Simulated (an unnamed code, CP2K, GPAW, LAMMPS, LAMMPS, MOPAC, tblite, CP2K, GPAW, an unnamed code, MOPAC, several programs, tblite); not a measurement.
# Li2IF: cheap methods against density-functional theory

Aim: run Li2IF through methods of unlike cost and see what each gets.

Computed with LAMMPS, MOPAC, tblite, CP2K, GPAW, the unnamed code (versions at each run) (no spin polarisation, static lattice; gaps from single points on the cell relaxed beforehand with r²SCAN, unless a step's input says otherwise).

### 1 The structure to begin with

Symmetry: P4/mmm, No. 123, tetragonal system. The conventional cell has a = 3.888 Å, b = 3.888 Å, c = 5.178 Å, α = 90.00°, β = 90.00°, γ = 90.00°. F (site symmetry 4/mmm) has 6 Li at 2.59 to 2.75 Å as nearest neighbours. Around Li (site symmetry 4/mmm) lie 2 F at 2.59 Å and 4 I at 2.75 Å. I (site symmetry 4/mmm) is surrounded by 6 Li at 2.59 to 2.75 Å. Li (site symmetry 4/mmm) has 2 I at 2.59 Å and 4 F at 2.75 Å as nearest neighbours.

Structure file:

```xyz
4
Lattice="3.8884 0.0000 0.0000 0.0000 3.8884 0.0000 0.0000 0.0000 5.1775" Properties=species:S:1:pos:R:3 pbc="T T T"
F     0.0000    0.0000    0.0000
Li    0.0000    0.0000    2.5888
I     1.9442    1.9442    2.5888
Li    1.9442    1.9442    0.0000
```

The structure type (ordered alloy on rocksalt lattice) is imposed and need not be the compound's stable one.

### 2 ffield.eim (force field, LAMMPS 22 Jul 2025 update 4)

A classical potential has no electrons, so it gives no gap; it was fitted to a limited set of data, and other properties can be far off.

Input file data.lmp:

```
crystal

4 atoms
3 atom types

0.0 3.88842016 xlo xhi
0.0 3.88842016 ylo yhi
0.0 5.17752872 zlo zhi
-0.00000000 0.00000000 0.00000000 xy xz yz

Masses

1 18.9984
2 6.9400
3 126.9045

Atoms

1 1 0.0 0.00000000 3.88842016 0.00000000
2 2 0.0 0.00000000 3.88842016 2.58876436
3 3 0.0 1.94421008 1.94421008 2.58876436
4 2 0.0 1.94421008 1.94421008 0.00000000
```

Input file in.lmp:

```
units metal
boundary p p p
atom_style charge
read_data data.lmp
pair_style eim
pair_coeff * * F Li Id ffield.eim F Li Id
thermo_style custom step pe press pxx pyy pzz pyz pxz pxy vol fmax
thermo_modify format float %.8f
dump 1 all custom 1 dump.lmp id type x y z fx fy fz
dump_modify 1 sort id format float %.8f
run 0
```

The run is started by

```console
$ lmp -in in.lmp -log none -nocite
```

The log of the run:

```text
using 1 OpenMP thread(s) per MPI task
Reading data file ...
  triclinic box = (0 0 0) to (3.8884202 3.8884202 5.1775287) with tilt (-0 0 0)
  1 by 1 by 1 MPI processor grid
  reading atoms ...
  4 atoms
  read_data CPU = 0.000 seconds
WARNING: No fixes with time integration, atoms won't move
Neighbor list info ...
  max neighbors/atom: 2000, page size: 100000
  master list distance cutoff = 10.177
  ghost atom cutoff = 10.177
  binsize = 5.0885, bins = 1 1 2
  1 neighbor lists, perpetual/occasional/extra = 1 0 0
  (1) pair eim, perpetual
      attributes: half, newton on
      pair build: half/bin/atomonly/newton/tri
      stencil: half/bin/3d/tri
      bin: standard
Setting up Verlet run ...
  Unit style    : metal
  Current step  : 0
  Time step     : 0.001
Per MPI rank memory allocation (min/avg/max) = 3.368 | 3.368 | 3.368 Mbytes
   Step         PotEng         Press           Pxx            Pyy            Pzz            Pyz            Pxz            Pxy           Volume          Fmax
         0  4.71558425 2999504.97311782 1504895.82588146 1504895.82588146 5988723.26759053 -0.00000000 -0.00000000 -0.00000000 78.28325746 0.00000000
Loop time of 1.543e-06 on 1 procs for 0 steps with 4 atoms

64.8% CPU use with 1 MPI tasks x 1 OpenMP threads

MPI task timing breakdown:
Section |  min time  |  avg time  |  max time  |%varavg| %total
---------------------------------------------------------------
Pair    | 0          | 0          | 0          |   0.0 |  0.00
Neigh   | 0          | 0          | 0          |   0.0 |  0.00
Comm    | 0          | 0          | 0          |   0.0 |  0.00
Output  | 0          | 0          | 0          |   0.0 |  0.00
Modify  | 0          | 0          | 0          |   0.0 |  0.00
Other   |            | 1.543e-06  |            |       |100.00

Nlocal:              4 ave           4 max           4 min
Histogram: 1 0 0 0 0 0 0 0 0 0
Nghost:            761 ave         761 max         761 min
Histogram: 1 0 0 0 0 0 0 0 0 0
Neighs:            314 ave         314 max         314 min
Histogram: 1 0 0 0 0 0 0 0 0 0

Total # of neighbors = 314
Ave neighs/atom = 78.5
Neighbor list builds = 0
Dangerous builds = 0
```

It took 0.11 s on 1 thread of Arm Neoverse V2, shared host; peak memory 0.039 GiB.

Pressure 300.0 GPa.

### 3 ffield.eim: relaxing cell and atoms

data.lmp is that of step 2.

Input file in.lmp:

```
units metal
boundary p p p
atom_style charge
read_data data.lmp
pair_style eim
pair_coeff * * F Li Id ffield.eim F Li Id
thermo_style custom step pe press pxx pyy pzz pyz pxz pxy vol fmax
thermo_modify format float %.8f
dump 1 all custom 10 dump.lmp id type x y z fx fy fz
dump_modify 1 sort id format float %.8f
thermo 10
fix 1 all box/relax tri 0.0 vmax 0.001
min_style cg
minimize 0.0 1.0e-6 400 4000
minimize 0.0 1.0e-6 400 4000
unfix 1
undump 1
write_dump all custom end.lmp id type x y z modify sort id format float %.8f
run 0
```

The run is started by

```console
$ lmp -in in.lmp -log none -nocite
```

The log of the run:

```text
using 1 OpenMP thread(s) per MPI task
Reading data file ...
  triclinic box = (0 0 0) to (3.8884202 3.8884202 5.1775287) with tilt (-0 0 0)
  1 by 1 by 1 MPI processor grid
  reading atoms ...
  4 atoms
  read_data CPU = 0.000 seconds
Neighbor list info ...
  max neighbors/atom: 2000, page size: 100000
  master list distance cutoff = 10.177
  ghost atom cutoff = 10.177
  binsize = 5.0885, bins = 1 1 2
  1 neighbor lists, perpetual/occasional/extra = 1 0 0
  (1) pair eim, perpetual
      attributes: half, newton on
      pair build: half/bin/atomonly/newton/tri
      stencil: half/bin/3d/tri
      bin: standard
Setting up cg style minimization ...
  Unit style    : metal
  Current step  : 0
WARNING: Energy due to 6 extra global DOFs will be included in minimizer energies
 (src/src/min.cpp:222)
Per MPI rank memory allocation (min/avg/max) = 4.493 | 4.493 | 4.493 Mbytes
   Step         PotEng         Press           Pxx            Pyy            Pzz            Pyz            Pxz            Pxy           Volume          Fmax
         0  4.71558425 2999504.97311782 1504895.82588146 1504895.82588146 5988723.26759053 -0.00000000 -0.00000000 -0.00000000 78.28325746 0.00000000
        10  1.72615045 2483442.62143427 1372840.89152925 1372840.89152925 4704646.08124430 0.00000000 0.00000000 -0.00000000 79.49382814 0.00000000
        20  -0.73687809 2047748.10356146 1234180.43820743 1234180.43820743 3674883.43426954 -0.00000000 -0.00000000 0.00000000 80.78546459 0.00000000
        30  -2.77289503 1678655.81870988 1092168.92474044 1092168.92474044 2851629.60664876 -0.00000000 0.00000000 0.00000000 82.16711419 0.00000000
        40  -4.45853554 1361807.47932665 946971.14813112 946971.14813112 2191480.14171771 -0.00000000 -0.00000000 -0.00000000 83.64719704 0.00000000
        50  -5.84925462 1090189.69162760 803075.11658402 803075.11658402 1664418.84171478 -0.00000000 -0.00000000 -0.00000000 85.23254898 0.00000000
        60  -6.98772332 857429.62860407 663656.23919036 663656.23919036 1244976.40743149 -0.00000000 -0.00000000 -0.00000000 86.92876724 0.00000000
        70  -7.90615077 658301.34411474 531662.08466933 531662.08466933 911579.86300554 -0.00000000 -0.00000000 -0.00000000 88.74021428 0.00000000
        80  -8.62977318 488988.75298088 409580.17387670 409580.17387670 647805.91118926 0.00000000 0.00000000 0.00000000 90.66991591 0.00000000
        90  -9.17968338 346353.62653990 299479.33646600 299479.33646600 440102.20668770 -0.00000000 -0.00000000 -0.00000000 92.72045322 0.00000000
       100  -9.57417977 227045.68701482 201831.83465630 201831.83465630 277473.39173185 0.00000000 0.00000000 0.00000000 94.89429962 0.00000000
       110  -9.82994197 128370.09466209 117224.97608358 117224.97608358 150660.33181910 0.00000000 0.00000000 0.00000000 97.19636664 0.00000000
       120  -9.96263442 47505.69321665 44882.00530763 44882.00530763 52753.06903469 0.00000000 0.00000000 -0.00000000 99.64946634 0.00000000
       130  -9.98890159 -0.00232784 -0.00158198 -0.00158198 -0.00381956 0.00000000 0.00000000 -0.00000000 101.48413463 0.00000000
Loop time of 0.0032973 on 1 procs for 130 steps with 4 atoms

94.5% CPU use with 1 MPI tasks x 1 OpenMP threads

Minimization stats:
  Stopping criterion = force tolerance
  Energy initial, next-to-last, final =
      4.71558424858393  -9.98890158757158   -9.9889015875722
  Force two-norm initial, final = 310.54046 2.5211225e-07
  Force max component initial, final = 292.61243 2.1472392e-07
  Final line search alpha, max atom move = 1 2.1472392e-07
  Iterations, force evaluations = 130 134

MPI task timing breakdown:
Section |  min time  |  avg time  |  max time  |%varavg| %total
---------------------------------------------------------------
Pair    | 0.0017003  | 0.0017003  | 0.0017003  |   0.0 | 51.57
Neigh   | 0          | 0          | 0          |   0.0 |  0.00
Comm    | 0.00033496 | 0.00033496 | 0.00033496 |   0.0 | 10.16
Output  | 0.00023316 | 0.00023316 | 0.00023316 |   0.0 |  7.07
Modify  | 0          | 0          | 0          |   0.0 |  0.00
Other   |            | 0.001029   |            |       | 31.20

Nlocal:              4 ave           4 max           4 min
Histogram: 1 0 0 0 0 0 0 0 0 0
Nghost:            761 ave         761 max         761 min
Histogram: 1 0 0 0 0 0 0 0 0 0
Neighs:            314 ave         314 max         314 min
Histogram: 1 0 0 0 0 0 0 0 0 0

Total # of neighbors = 314
Ave neighs/atom = 78.5
Neighbor list builds = 0
Dangerous builds = 0
Setting up cg style minimization ...
  Unit style    : metal
  Current step  : 130
WARNING: Energy due to 6 extra global DOFs will be included in minimizer energies
 (src/src/min.cpp:222)
Per MPI rank memory allocation (min/avg/max) = 5.743 | 5.743 | 5.743 Mbytes
   Step         PotEng         Press           Pxx            Pyy            Pzz            Pyz            Pxz            Pxy           Volume          Fmax
       130  -9.98890159 -0.00232784 -0.00158198 -0.00158198 -0.00381956 0.00000000 0.00000000 0.00000000 101.48413463 0.00000000
       131  -9.98890159 -0.00005201 -0.00013316 -0.00013316 0.00011029 -0.00000000 -0.00000000 0.00000000 101.48413454 0.00000000
Loop time of 7.3375e-05 on 1 procs for 1 steps with 4 atoms

42.2% CPU use with 1 MPI tasks x 1 OpenMP threads

Minimization stats:
  Stopping criterion = force tolerance
  Energy initial, next-to-last, final =
      -9.9889015875722   -9.9889015875722   -9.9889015875722
  Force two-norm initial, final = 2.8038431e-07 1.3823125e-08
  Force max component initial, final = 2.4193653e-07 8.4343953e-09
  Final line search alpha, max atom move = 1 8.4343953e-09
  Iterations, force evaluations = 1 2

MPI task timing breakdown:
Section |  min time  |  avg time  |  max time  |%varavg| %total
---------------------------------------------------------------
Pair    | 2.5185e-05 | 2.5185e-05 | 2.5185e-05 |   0.0 | 34.32
Neigh   | 0          | 0          | 0          |   0.0 |  0.00
Comm    | 5.724e-06  | 5.724e-06  | 5.724e-06  |   0.0 |  7.80
Output  | 0          | 0          | 0          |   0.0 |  0.00
Modify  | 0          | 0          | 0          |   0.0 |  0.00
Other   |            | 4.247e-05  |            |       | 57.88

Nlocal:              4 ave           4 max           4 min
Histogram: 1 0 0 0 0 0 0 0 0 0
Nghost:            545 ave         545 max         545 min
Histogram: 1 0 0 0 0 0 0 0 0 0
Neighs:            258 ave         258 max         258 min
Histogram: 1 0 0 0 0 0 0 0 0 0

Total # of neighbors = 258
Ave neighs/atom = 64.5
Neighbor list builds = 0
Dangerous builds = 0
WARNING: No fixes with time integration, atoms won't move
Setting up Verlet run ...
  Unit style    : metal
  Current step  : 131
  Time step     : 0.001
Per MPI rank memory allocation (min/avg/max) = 3.368 | 3.368 | 3.368 Mbytes
   Step         PotEng         Press           Pxx            Pyy            Pzz            Pyz            Pxz            Pxy           Volume          Fmax
       131  -9.98890159 -0.00005201 -0.00013316 -0.00013316 0.00011029 -0.00000000 -0.00000000 0.00000000 101.48413454 0.00000000
Loop time of 1.131e-06 on 1 procs for 0 steps with 4 atoms

88.4% CPU use with 1 MPI tasks x 1 OpenMP threads

MPI task timing breakdown:
Section |  min time  |  avg time  |  max time  |%varavg| %total
---------------------------------------------------------------
Pair    | 0          | 0          | 0          |   0.0 |  0.00
Neigh   | 0          | 0          | 0          |   0.0 |  0.00
Comm    | 0          | 0          | 0          |   0.0 |  0.00
Output  | 0          | 0          | 0          |   0.0 |  0.00
Modify  | 0          | 0          | 0          |   0.0 |  0.00
Other   |            | 1.131e-06  |            |       |100.00

Nlocal:              4 ave           4 max           4 min
Histogram: 1 0 0 0 0 0 0 0 0 0
Nghost:            545 ave         545 max         545 min
Histogram: 1 0 0 0 0 0 0 0 0 0
Neighs:            258 ave         258 max         258 min
Histogram: 1 0 0 0 0 0 0 0 0 0

Total # of neighbors = 258
Ave neighs/atom = 64.5
Neighbor list builds = 0
Dangerous builds = 0
```

Run time: 0.12 s. Hardware: 1 thread of Arm Neoverse V2, shared host; peak memory 0.039 GiB.

The volume goes from 19.57 to 25.37 Å³ an atom.

Further single points at scaled volumes (its own cell, shape and fractional coordinates held; logs not shown):

```tsv
volume (Å³/atom)	energy (meV/atom, from the lowest)
23.85	85.5
24.61	19.0
25.37	0.0
26.13	15.2
26.89	54.5
```

A third-order Birch-Murnaghan fit gives V₀ = 25.37 Å³ an atom and B₀ = 240 GPa, with shape and fractional coordinates held. In a layered crystal such scaling stretches the stiff bonds within the layers too, so it hides the weak binding between them.

### 4 PM6 (semi-empirical, MOPAC 23.2.5)

The gap of PM6 and PM7 is a difference of Hartree-Fock-like orbital energies, with no screening; it often comes out too large, and it hangs on the parameters.

Input file run.mop:

```
PM6 1SCF GRADIENTS AUX(PRECISION=6) THREADS=1
crystal as a cluster of 3x3x2 conventional cells

F 0.000000 1 0.000000 1 0.000000 1
Li 0.000000 1 0.000000 1 2.588764 1
I 1.944210 1 1.944210 1 2.588764 1
Li 1.944210 1 1.944210 1 0.000000 1
F 0.000000 1 0.000000 1 5.177529 1
Li 0.000000 1 0.000000 1 7.766293 1
I 1.944210 1 1.944210 1 7.766293 1
Li 1.944210 1 1.944210 1 5.177529 1
F 0.000000 1 3.888420 1 0.000000 1
Li 0.000000 1 3.888420 1 2.588764 1
I 1.944210 1 5.832630 1 2.588764 1
Li 1.944210 1 5.832630 1 0.000000 1
F 0.000000 1 3.888420 1 5.177529 1
Li 0.000000 1 3.888420 1 7.766293 1
I 1.944210 1 5.832630 1 7.766293 1
Li 1.944210 1 5.832630 1 5.177529 1
F 0.000000 1 7.776840 1 0.000000 1
Li 0.000000 1 7.776840 1 2.588764 1
I 1.944210 1 9.721050 1 2.588764 1
Li 1.944210 1 9.721050 1 0.000000 1
F 0.000000 1 7.776840 1 5.177529 1
Li 0.000000 1 7.776840 1 7.766293 1
I 1.944210 1 9.721050 1 7.766293 1
Li 1.944210 1 9.721050 1 5.177529 1
F 3.888420 1 0.000000 1 0.000000 1
Li 3.888420 1 0.000000 1 2.588764 1
I 5.832630 1 1.944210 1 2.588764 1
Li 5.832630 1 1.944210 1 0.000000 1
F 3.888420 1 0.000000 1 5.177529 1
Li 3.888420 1 0.000000 1 7.766293 1
I 5.832630 1 1.944210 1 7.766293 1
Li 5.832630 1 1.944210 1 5.177529 1
F 3.888420 1 3.888420 1 0.000000 1
Li 3.888420 1 3.888420 1 2.588764 1
I 5.832630 1 5.832630 1 2.588764 1
Li 5.832630 1 5.832630 1 0.000000 1
F 3.888420 1 3.888420 1 5.177529 1
Li 3.888420 1 3.888420 1 7.766293 1
I 5.832630 1 5.832630 1 7.766293 1
Li 5.832630 1 5.832630 1 5.177529 1
F 3.888420 1 7.776840 1 0.000000 1
Li 3.888420 1 7.776840 1 2.588764 1
I 5.832630 1 9.721050 1 2.588764 1
Li 5.832630 1 9.721050 1 0.000000 1
F 3.888420 1 7.776840 1 5.177529 1
Li 3.888420 1 7.776840 1 7.766293 1
I 5.832630 1 9.721050 1 7.766293 1
Li 5.832630 1 9.721050 1 5.177529 1
F 7.776840 1 0.000000 1 0.000000 1
Li 7.776840 1 0.000000 1 2.588764 1
I 9.721050 1 1.944210 1 2.588764 1
Li 9.721050 1 1.944210 1 0.000000 1
F 7.776840 1 0.000000 1 5.177529 1
Li 7.776840 1 0.000000 1 7.766293 1
I 9.721050 1 1.944210 1 7.766293 1
Li 9.721050 1 1.944210 1 5.177529 1
F 7.776840 1 3.888420 1 0.000000 1
Li 7.776840 1 3.888420 1 2.588764 1
I 9.721050 1 5.832630 1 2.588764 1
Li 9.721050 1 5.832630 1 0.000000 1
F 7.776840 1 3.888420 1 5.177529 1
Li 7.776840 1 3.888420 1 7.766293 1
I 9.721050 1 5.832630 1 7.766293 1
Li 9.721050 1 5.832630 1 5.177529 1
F 7.776840 1 7.776840 1 0.000000 1
Li 7.776840 1 7.776840 1 2.588764 1
I 9.721050 1 9.721050 1 2.588764 1
Li 9.721050 1 9.721050 1 0.000000 1
F 7.776840 1 7.776840 1 5.177529 1
Li 7.776840 1 7.776840 1 7.766293 1
I 9.721050 1 9.721050 1 7.766293 1
Li 9.721050 1 9.721050 1 5.177529 1
Tv 11.665260 1 0.000000 1 0.000000 1
Tv 0.000000 1 11.665260 1 0.000000 1
Tv 0.000000 1 0.000000 1 10.355057 1
```

The run is started by

```console
$ mopac run.mop
```

The log of the run, cut to the lines that bear on the results:

```text
[...]
           Empirical Formula: F18 Li36 I18  =    72 atoms
[...]
     SCF FIELD WAS ACHIEVED
[...]
                                                       MOPAC v23.2.5 Linux
          FINAL HEAT OF FORMATION =      -2664.11000 KCAL/MOL =  -11146.63623 KJ/MOL
          H.o.F. per unit cell    =       -148.00611 KCAL, for 18 unit cells, unit cell = F1 Li2 I1
          GRADIENT NORM           =        241.19078          =       28.42461 PER ATOM
          IONIZATION POTENTIAL    =          9.121167 EV
          HOMO LUMO ENERGIES (EV) =         -9.121  1.082
          NO. OF FILLED LEVELS    =        144
          MOLECULAR WEIGHT        =       2876.0922         POINT GROUP:  Cs
          VOLUME OF UNIT CELL     =       1409.098 CUBIC ANGSTROMS
          DENSITY                 =          3.389 GRAMS/CC
                              A   =         11.665 ANGSTROMS
                              B   =         11.665 ANGSTROMS
                              C   =         10.355 ANGSTROMS
[...]
              NET ATOMIC CHARGES AND DIPOLE CONTRIBUTIONS
  ATOM NO.   TYPE          CHARGE      No. of ELECS.   s-Pop       p-Pop       d-Pop
    1          F          -0.964557        7.9646     1.99523     5.96933
    2         Li           0.831166        0.1688     0.15577     0.01306
    3          I          -0.724379        7.7244     1.94834     5.77512     0.00092
    4         Li           0.857711        0.1423     0.13027     0.01202
    5          F          -0.964558        7.9646     1.99523     5.96933
    6         Li           0.831167        0.1688     0.15577     0.01306
    7          I          -0.724322        7.7243     1.94834     5.77506     0.00092
    8         Li           0.857773        0.1422     0.13021     0.01202
    9          F          -0.964557        7.9646     1.99523     5.96933
   10         Li           0.831166        0.1688     0.15577     0.01306
   11          I          -0.724380        7.7244     1.94834     5.77512     0.00092
   12         Li           0.857711        0.1423     0.13027     0.01202
[...]
 * JOB ENDED NORMALLY *
[...]
```

Gap 10.20 eV. The 72 atoms of the cluster fold only a few k-points onto the zone centre, so gap and energy may not be converged in the cluster's size.

### 5 GFN1-xTB (tight binding, tblite 0.8.0)

Input file run.py:

```python
import json
from ase import Atoms
from ase.build import make_supercell
from ase.units import Bohr, GPa, Hartree
from tblite.interface import Calculator

atoms = Atoms(['F', 'Li', 'I', 'Li'],
              cell=[[3.88842016, 0.0, 0.0], [0.0, 3.88842016, 0.0], [0.0, 0.0, 5.17752872]],
              scaled_positions=[[0.0, 0.0, 0.0], [0.0, 0.0, 0.5], [0.5, 0.5, 0.5], [0.5, 0.5, 0.0]],
              pbc=True)
cluster = make_supercell(atoms, [[3, 0, 0], [0, 3, 0], [0, 0, 2]])
calc = Calculator('GFN1-xTB', cluster.numbers, cluster.positions / Bohr, lattice=cluster.cell[:] / Bohr, periodic=cluster.pbc)
calc.set('temperature', 0.02 / Hartree)
calc.set('max-iter', 150)
res = calc.singlepoint()
levels = res.get('orbital-energies') * Hartree
nv = round(res.get('orbital-occupations').sum() / 2)
cells = len(cluster) // len(atoms)
out = {'energy_per_cell': res.get('energy') * Hartree / cells, 'homo': levels[nv - 1], 'lumo': levels[nv],
       'stress': (-res.get('virial') * Hartree / cluster.get_volume() / GPa).tolist(), 'charges': res.get('charges')[:len(atoms)].tolist(), 'electrons': 2 * nv / cells}
json.dump(out, open('results.json', 'w'))
for key, value in out.items():
    print(key, value)
```

The run is started by

```console
$ python run.py
```

The log of the run:

```text
------------------------------------------------------------
  cycle        total energy    energy error   density error
------------------------------------------------------------
      1     -179.4038377281  -1.7941624E+02   5.7473743E-01
      2     -180.2461787671  -8.4234104E-01   3.4933220E-01
      3     -180.3022441384  -5.6065371E-02   8.4403962E-02
      4     -180.4326723483  -1.3042821E-01   2.7926360E-02
      5     -180.4353779691  -2.7056209E-03   2.6796405E-03
      6     -180.4354638930  -8.5923901E-05   2.0429465E-03
      7     -180.4355441881  -8.0295058E-05   5.1854636E-04
      8     -180.4355468800  -2.6919364E-06   2.4322826E-04
      9     -180.4355481785  -1.2984626E-06   3.6361136E-06
     10     -180.4355481788  -2.9399416E-10   4.7956164E-07
------------------------------------------------------------

energy_per_cell -272.7722974450354
homo -12.534845946892249
lumo -10.968145707377944
stress [[3.9558411998585985, 9.579064778514714e-08, -7.946543812641152e-07], [9.579064781946634e-08, 3.955841199858644, -7.946543735428348e-07], [-7.946543812719791e-07, -7.946543735394983e-07, 0.6837455652113814]]
charges [-0.5789083174309106, 0.20394089593241926, 0.08711552960819169, 0.28787524736603365]
electrons 16.0
```

Gap 1.57 eV; pressure 2.9 GPa. The 72 atoms of the cluster fold only a few k-points onto the zone centre, so gap and energy may not be converged in the cluster's size.

Further single points at scaled volumes (the reference cell, shape and fractional coordinates held; logs not shown):

```tsv
volume (Å³/atom)	energy (meV/atom, from the lowest)
17.22	110.1
18.40	44.6
19.57	11.2
20.75	0.0
21.92	4.6
```

A third-order Birch-Murnaghan fit gives V₀ = 20.93 Å³ an atom and B₀ = 36 GPa, with shape and fractional coordinates held. In a layered crystal such scaling stretches the stiff bonds within the layers too, so it hides the weak binding between them.

(Continued in part 2 of 2.)
